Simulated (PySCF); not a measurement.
# C5H4FN: NMR shifts, electronic excitations and K edges in gas and solvents

Aim: compute the NMR shifts, electronic excitations and K edges of C5H4FN (`N#CC#CCCF`), and see what a dielectric continuum does where one was used.

Programs: PySCF 2.14.0, with density-fitted response routines of our own. Each step states its level of theory. These are calculated values for one molecule, in the gas phase or a continuum, unless marked as measured. Atoms are numbered from 0 throughout.

## Step 1: The starting structure

11 atoms, charge 0, multiplicity 1; geometry from: GFN2-xTB. The atoms were then displaced at random by about 0.01 Å, so the start is not that level's minimum.

Bonds of the start (Å): N0–C1 1.17, C1–C2 1.38, C2–C3 1.16, C3–C4 1.47, C4–C5 1.54, C5–F6 1.36, C4–H7 1.08, C4–H8 1.12, C5–H9 1.08, C5–H10 1.10.

## Step 2: Geometry optimisation at PBE0-D3(BJ)/def2-SVP

Job settings and geometry (Å):

```
{"job": {"xc": "PBE0", "basis": "def2-SVP", "d3": "d3bj", "grid": 1, "shake": 0.01, "kind": "geom"}, "charge": 0, "multiplicity": 1}
N      4.282470    -0.203400    -0.674920
C      3.127860    -0.271630    -0.485380
C      1.775050    -0.372270    -0.257700
C      0.643880    -0.471540    -0.042770
C     -0.804280    -0.587690     0.204790
C     -1.487330     0.791330     0.123790
F     -2.808630     0.644530     0.401000
H     -1.237960    -1.254520    -0.519410
H     -0.962000    -0.992350     1.234340
H     -1.406970     1.207750    -0.870310
H     -1.083980     1.483960     0.870900
```

Launch:

```bash
$ OMP_NUM_THREADS=1 python probes_run.py task.json out
```

One launch serves the whole session: the jobs run in the order shown.

Output:

```text
step   0  E = -346.78800246  max force = 0.156553
step   1  E = -346.79718492  max force = 0.019426
step   2  E = -346.79793915  max force = 0.003199
step   3  E = -346.79825042  max force = 0.005171
step   4  E = -346.79828394  max force = 0.002270
step   5  E = -346.79829306  max force = 0.000448
optimisation converged
```

It took 28 s on 1 thread of Arm Neoverse V1, shared host; peak memory 0.47 GiB.

Along the way:

```csv
step,energy from step 0 (eV),largest force component (eV/Å)
0,0.0000,8.0503
1,-0.2499,0.9989
2,-0.2704,0.1645
3,-0.2789,0.2659
4,-0.2798,0.1167
5,-0.2800,0.0230
```

Close pairs (by a distance rule), those that changed most:

```csv
bond,before (Å),after (Å),change (Å)
C2–C3,1.156,1.216,+0.060
C4–H7,1.076,1.103,+0.028
C3–C4,1.474,1.449,-0.025
C5–H9,1.081,1.103,+0.022
C4–C5,1.541,1.525,-0.016
C4–H8,1.117,1.103,-0.014
N0–C1,1.172,1.163,-0.009
C5–F6,1.358,1.365,+0.007
```

The next job starts from the end point, and lists it.

```csv
at the end point,value
point group (found at 0.08 Å tolerance),Cs
"rotational constants (GHz, main isotopes)","20.546, 0.810, 0.787"
dipole moment (D),3.27
```

## Step 3: NMR shieldings: PBE0/pcSseg-1 in cyclohexane

Job settings and geometry (Å):

```
{"job": {"kind": "nmr", "xc": "PBE0", "basis": "pcSseg-1", "solvent": "cyclohexane", "pop": true}, "charge": 0, "multiplicity": 1}
N      4.303746    -0.116291    -0.682363
C      3.163737    -0.221995    -0.479737
C      1.816324    -0.349809    -0.239082
C      0.625533    -0.471353    -0.024770
C     -0.798088    -0.579497     0.220596
C     -1.514720     0.763257     0.124712
F     -2.845506     0.567899     0.359320
H     -1.245813    -1.278163    -0.506532
H     -0.970723    -1.009727     1.221694
H     -1.383372     1.200332    -0.878906
H     -1.113008     1.469678     0.869881
```

With the program's defaults for keys left out, this is: GIAO PBE0/pcSseg-1 NMR shielding, non-relativistic, IEF-PCM cyclohexane.

Output:

```text
coarse grid: 10064 points
cycle   1  E = -346.9113228357  dE =  9.546e-01  |g| = 5.486e-01  |ddm| = 3.423e+00
cycle   2  E = -346.7856120795  dE =  1.257e-01  |g| = 9.601e-01  |ddm| = 1.569e+00
cycle   3  E = -346.9624169665  dE = -1.768e-01  |g| = 1.863e-01  |ddm| = 1.013e+00
cycle   4  E = -346.9693826056  dE = -6.966e-03  |g| = 6.740e-02  |ddm| = 1.897e-01
cycle   5  E = -346.9702764566  dE = -8.939e-04  |g| = 1.086e-02  |ddm| = 6.116e-02
cycle   6  E = -346.9702991955  dE = -2.274e-05  |g| = 3.691e-03  |ddm| = 1.283e-02
cycle   7  E = -346.9703015478  dE = -2.352e-06  |g| = 2.197e-03  |ddm| = 4.344e-03
final grid: 100128 points
cycle   8  E = -347.0194674111  dE = -2.214e-05  |g| = 8.274e-03  |ddm| = 6.886e-02
cycle   9  E = -347.0194259855  dE =  4.143e-05  |g| = 1.569e-02  |ddm| = 1.778e-02
cycle  10  E = -347.0194821876  dE = -5.620e-05  |g| = 2.286e-03  |ddm| = 1.145e-02
cycle  11  E = -347.0194834136  dE = -1.226e-06  |g| = 4.423e-04  |ddm| = 1.744e-03
cycle  12  E = -347.0194834426  dE = -2.900e-08  |g| = 1.502e-04  |ddm| = 5.088e-04
cycle  13  E = -347.0194834450  dE = -2.355e-09  |g| = 9.305e-05  |ddm| = 1.729e-04
cycle  14  E = -347.0194834470  dE = -1.993e-09  |g| = 1.788e-05  |ddm| = 8.306e-05
cycle  15  E = -347.0194834471  dE = -6.992e-11  |g| = 3.146e-06  |ddm| = 1.859e-05
converged SCF energy = -347.0194834471

GIAO shielding tensors (ppm)
atom      isotropic    diamagn.    paramagn.     s11        s22        s33       span
  0 N      -31.582     342.029    -373.612   -213.664   -207.788    326.706    540.370
  1 C       72.229     265.922    -193.694    -35.944    -35.936    288.566    324.510
  2 C      121.469     243.871    -122.403     47.329     51.348    265.729    218.399
  3 C       99.134     260.798    -161.664     -2.773      1.770    298.405    301.178
  4 C      162.197     250.269     -88.073    139.774    162.606    184.210     44.436
  5 C      103.806     244.626    -140.821     68.453     80.349    162.615     94.162
  6 F      414.535     468.552     -54.017    382.195    394.187    467.222     85.028
  7 H       28.400      27.808       0.592     23.846     27.709     33.646      9.800
  8 H       28.405      27.782       0.623     23.854     27.693     33.669      9.815
  9 H       26.708      28.384      -1.676     22.578     27.858     29.689      7.110
 10 H       26.703      28.366      -1.663     22.585     27.848     29.676      7.091
```

It took 12 s on 1 thread of Arm Neoverse V1, shared host; peak memory 0.76 GiB.

The references, computed at this level on geometries of the same kind, shield at (ppm): ¹H TMS 31.26, ¹³C TMS 184.8, ¹⁹F CFCl3 178.6, ¹⁵N NH3 266.9. Their shielding less the atom's gives the shift. The references are single molecules in the same continuum, so shifts against H2O, NH3, PH3, H3PO4 or CFCl3 are not on the usual liquid scales and can be off by tens of ppm. Atoms listed in one row are averaged.

```csv
atoms,environment,σ (ppm),δ (ppm)
C1,nitrile carbon,72.2,112.6
C3,alkyne carbon,99.1,85.7
C5,sp3 CH2 bonded to F,103.8,81.0
C2,alkyne carbon,121.5,63.4
C4,propargylic sp3 CH2,162.2,22.6
"H9, H10",hydrogen on an sp3 CH2 bonded to F,26.71,4.55
"H7, H8",hydrogen on a propargylic sp3 CH2,28.40,2.85
N0,nitrile nitrogen,-31.6,298.5
F6,fluorine on an sp3 carbon,414.5,-236.0
```

Charges from the same density, by scheme (e):

```csv
atoms,Mulliken,IAO,Hirshfeld,ESP fit
N0,-0.25,-0.23,-0.21,-0.50
C1,-0.09,0.15,0.09,0.59
C2,0.03,-0.11,-0.04,-0.39
C3,0.09,0.06,0.04,0.09
C4,-0.25,-0.29,-0.05,-0.06
C5,0.17,0.06,0.04,0.20
F6,-0.33,-0.32,-0.11,-0.27
```

Mayer bond orders: N0–C1 2.89, C1–C2 1.13, C2–C3 2.15, C3–C4 1.10, C4–C5 1.03, C5–F6 0.89.

## Step 4: Nuclear shieldings: PBE0/pcSseg-1 in tetrahydrofuran

The job, as its differences from that of step 3:

```diff
@@ -1,2 +1,2 @@
-{"job": {"kind": "nmr", "xc": "PBE0", "basis": "pcSseg-1", "solvent": "cyclohexane", "pop": true}, "charge": 0, "multiplicity": 1}
+{"job": {"kind": "nmr", "xc": "PBE0", "basis": "pcSseg-1", "solvent": "tetrahydrofuran", "pop": false}, "charge": 0, "multiplicity": 1}
 N      4.303746    -0.116291    -0.682363
```

Level: GIAO PBE0/pcSseg-1 NMR shielding, non-relativistic, IEF-PCM tetrahydrofuran.

Output:

```text
coarse grid: 10064 points
cycle   1  E = -346.9204138887  dE =  9.456e-01  |g| = 5.367e-01  |ddm| = 3.423e+00
cycle   2  E = -346.8243087219  dE =  9.611e-02  |g| = 8.847e-01  |ddm| = 1.421e+00
cycle   3  E = -346.9689076236  dE = -1.446e-01  |g| = 1.634e-01  |ddm| = 8.932e-01
cycle   4  E = -346.9741263579  dE = -5.219e-03  |g| = 6.372e-02  |ddm| = 1.677e-01
cycle   5  E = -346.9749073080  dE = -7.810e-04  |g| = 1.021e-02  |ddm| = 5.539e-02
cycle   6  E = -346.9749249057  dE = -1.760e-05  |g| = 4.829e-03  |ddm| = 1.187e-02
cycle   7  E = -346.9749298593  dE = -4.954e-06  |g| = 2.187e-03  |ddm| = 4.663e-03
final grid: 100128 points
cycle   8  E = -347.0240877826  dE = -2.356e-05  |g| = 7.714e-03  |ddm| = 6.893e-02
cycle   9  E = -347.0240562812  dE =  3.150e-05  |g| = 1.397e-02  |ddm| = 1.589e-02
cycle  10  E = -347.0241007949  dE = -4.451e-05  |g| = 2.033e-03  |ddm| = 1.000e-02
cycle  11  E = -347.0241017624  dE = -9.676e-07  |g| = 4.249e-04  |ddm| = 1.544e-03
cycle  12  E = -347.0241017900  dE = -2.753e-08  |g| = 1.484e-04  |ddm| = 4.747e-04
cycle  13  E = -347.0241017928  dE = -2.802e-09  |g| = 8.152e-05  |ddm| = 1.649e-04
cycle  14  E = -347.0241017943  dE = -1.517e-09  |g| = 1.567e-05  |ddm| = 7.126e-05
cycle  15  E = -347.0241017943  dE = -5.093e-11  |g| = 3.062e-06  |ddm| = 1.650e-05
converged SCF energy = -347.0241017943

GIAO shielding tensors (ppm)
atom      isotropic    diamagn.    paramagn.     s11        s22        s33       span
  0 N      -20.398     342.854    -363.252   -197.289   -191.399    327.493    524.782
  1 C       71.059     266.079    -195.020    -37.599    -37.578    288.354    325.953
  2 C      123.181     243.836    -120.655     49.454     53.646    266.443    216.989
  3 C       95.209     260.292    -165.082     -8.625     -3.660    297.914    306.539
  4 C      162.347     250.883     -88.536    139.450    162.330    185.261     45.811
  5 C      103.627     244.883    -141.257     68.101     79.711    163.068     94.967
  6 F      418.008     468.969     -50.961    384.761    398.318    470.945     86.184
  7 H       28.256      27.668       0.588     23.698     27.532     33.536      9.838
  8 H       28.260      27.640       0.620     23.705     27.516     33.559      9.854
  9 H       26.597      28.350      -1.753     22.431     27.750     29.609      7.178
 10 H       26.591      28.331      -1.739     22.438     27.740     29.596      7.159
```

Run time: 9.8 s. Hardware: 1 thread of Arm Neoverse V1, shared host; peak memory 0.75 GiB.

In short: δ C1 114.2, C3 90.1, C5 81.7, C2 62.1, H9 4.65, H7 2.99 ppm (means over like atoms).

## Step 5: Excited states and response: wB97X-D/def2-SVPD

The job, as its differences from that of step 4:

```diff
@@ -1,2 +1,2 @@
-{"job": {"kind": "nmr", "xc": "PBE0", "basis": "pcSseg-1", "solvent": "tetrahydrofuran", "pop": false}, "charge": 0, "multiplicity": 1}
+{"job": {"kind": "uv", "xc": "wB97X-D", "basis": "def2-SVPD", "dynamic": true, "nstates": 6, "ntriplets": 0}, "charge": 0, "multiplicity": 1}
 N      4.303746    -0.116291    -0.682363
```

Method: TDDFT wB97X-D/def2-SVPD, vertical, gas phase, core orbitals frozen in the response.

Output:

```text
coarse grid: 10064 points
cycle   1  E = -346.9263665630  dE =  1.065e+00  |g| = 6.441e-01  |ddm| = 1.631e+01
cycle   2  E = -346.8442913674  dE =  8.208e-02  |g| = 9.364e-01  |ddm| = 3.538e+00
cycle   3  E = -347.0237951772  dE = -1.795e-01  |g| = 9.409e-02  |ddm| = 1.306e+00
cycle   4  E = -347.0250740302  dE = -1.279e-03  |g| = 6.395e-02  |ddm| = 2.504e-01
cycle   5  E = -347.0258924452  dE = -8.184e-04  |g| = 1.184e-02  |ddm| = 1.531e-01
cycle   6  E = -347.0259198394  dE = -2.739e-05  |g| = 5.422e-03  |ddm| = 5.255e-02
cycle   7  E = -347.0259272032  dE = -7.364e-06  |g| = 1.633e-03  |ddm| = 1.641e-02
final grid: 100128 points
cycle   8  E = -347.0786799535  dE = -7.318e-05  |g| = 7.401e-03  |ddm| = 6.039e-01
cycle   9  E = -347.0786712151  dE =  8.738e-06  |g| = 1.023e-02  |ddm| = 2.552e-02
cycle  10  E = -347.0786909402  dE = -1.973e-05  |g| = 1.396e-03  |ddm| = 1.346e-02
cycle  11  E = -347.0786912864  dE = -3.462e-07  |g| = 5.019e-04  |ddm| = 4.467e-03
cycle  12  E = -347.0786913441  dE = -5.776e-08  |g| = 1.222e-04  |ddm| = 1.934e-03
cycle  13  E = -347.0786913478  dE = -3.658e-09  |g| = 3.352e-05  |ddm| = 6.684e-04
cycle  14  E = -347.0786913482  dE = -3.764e-10  |g| = 2.019e-05  |ddm| = 1.364e-04
converged SCF energy = -347.0786913482

Static polarisability (au): isotropic 68.570, principal 45.294 48.173 112.243

Singlet excitations
state   eV       nm        f      main configurations
  1   5.1016    243.0   0.00002   H->L 0.74, H-1->L+1 0.23
  2   5.3551    231.5   0.00063   H-1->L 0.49, H->L+1 0.48
  3   5.3777    230.6   0.00026   H-1->L+1 0.74, H->L 0.23
  4   7.7007    161.0   0.00002   H-5->L 0.53, H-6->L+1 0.23, H-3->L+1 0.09
  5   7.9951    155.1   0.00913   H->L+2 0.78
  6   8.0187    154.6   0.09195   H-1->L+2 0.35, H-5->L+1 0.22, H-6->L 0.18
```

Run time: 27 s. Hardware: 1 thread of Arm Neoverse V1, shared host; peak memory 0.76 GiB.

The orbitals next to the gap, with their largest atomic shares:

```csv
orbital,eV,atoms
HOMO−3,-12.76,"F6 38 %, C5 16 %, C4 14 %"
HOMO−2,-12.33,"F6 37 %, C5 25 %, H9 12 %"
HOMO−1,-10.46,"C3 27 %, C2 26 %, N0 21 %"
HOMO,-10.42,"C3 27 %, C2 27 %, N0 21 %"
LUMO,0.22,"C3 24 %, N0 23 %, C2 20 %"
LUMO+1,0.32,"C3 24 %, N0 24 %, C1 20 %"
LUMO+2,1.86,"C3 21 %, C2 17 %, C4 15 %"
```

With each of the 6 states as a Gaussian band of 0.4 eV half-width at 1/e, the curve within the window shown has maxima at 155 nm (ε 4,100) L/(mol cm). Beyond the last state computed it falls off for lack of states. The curve at chosen wavelengths:

```csv
nm,ε (L/mol/cm)
149,2314
154,4066
159,3017
164,1101
169,224
174,28
179,2
184,0
189,0
194,0
199,0
204,1
209,5
215,13
220,23
225,32
230,36
235,35
240,29
245,21
250,14
255,8
260,4
265,2
270,1
275,0
```

Further results of this job:

```csv
property,computed
dipole moment (D),3.33
polarisability (Å³),10.16
HOMO–LUMO gap (eV),10.64
−ε(HOMO) (eV),10.42
C6 with itself (au),1800
```

[end of part 1 of 2]
